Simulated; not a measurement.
Run this with the program through its Python package and show what comes out.

The script, `tae_chalose.py`:
```python
'''Energy to split CHAlOSe into its atoms.'''

from collections import Counter

import dft as az


def energy(molecule, charge=0, unpaired=0):
    calc = molecule.calculation().basis(gaussian='cc-pVDZ').functional('B3LYP')
    if charge:
        calc = calc.charge(charge)
    if unpaired:
        calc = calc.spin('collinear', total=unpaired)
    return calc.run(threads=1).report['free_energy_ev']

chalose = (
    az.Crystal.molecule()
    .atom('Se', (-2.028, -1.3043, 0.6076))
    .atom('C', (-0.491, -0.6326, 0.2398))
    .atom('O', (0.9315, -0.9717, 0.1928))
    .atom('Al', (0.6668, 0.6918, -0.2832))
    .atom('H', (0.9706, 2.1431, -0.7985))
)

# Hund ground states
unpaired = {'Se': 2, 'C': 2, 'O': 2, 'Al': 1, 'H': 1}
counts = Counter(site.symbol for site in chalose.cartesian_sites)
atom_energy = {s: energy(az.Crystal.molecule().atom(s, (0, 0, 0)), 0, unpaired[s]) for s in counts}
whole = energy(chalose, 0, 0)
for s, e in atom_energy.items():
    print(f'{s:2s} x{counts[s]}  {e:14.5f} eV')
print(f'CHAlOSe: {whole:.5f} eV')
split = sum(counts[s] * e for s, e in atom_energy.items()) - whole
print(f'atomisation energy (no zero-point term): {96.485332 * split:.1f} kJ/mol, {split / sum(counts.values()):.3f} eV an atom')
```

Output of `python tae_chalose.py`:
```text
Se x1    -65348.07587 eV
C  x1     -1030.00471 eV
O  x1     -2042.71786 eV
Al x1     -6595.57360 eV
H  x1       -13.63992 eV
CHAlOSe: -75045.65927 eV
atomisation energy (no zero-point term): 1509.7 kJ/mol, 3.129 eV an atom
```

1509.7 kJ/mol from the electronic energies, without the zero-point term.

What to keep in mind:
- The settings weren't tested for convergence.
- The geometry is a force-field or estimated start, not a minimum of this method, and the basis set is short of its limit. All parts are taken at fixed geometry, without zero-point energy.
- b3lyp holds the VWN-RPA fit, as in Gaussian; the form of ORCA and Turbomole is b3lyp5.
- For Al to Cl the sets with a tight d function, cc-pV(X+d)Z, are usual.
- The spin-orbit lowering of heavy atoms is left out.
- It ran for 5.1 s on 1 thread of Arm Neoverse V1, with other jobs on the host, peak memory 0.22 GiB.

(Lines on the test bed's own set-up are left out of the output.)
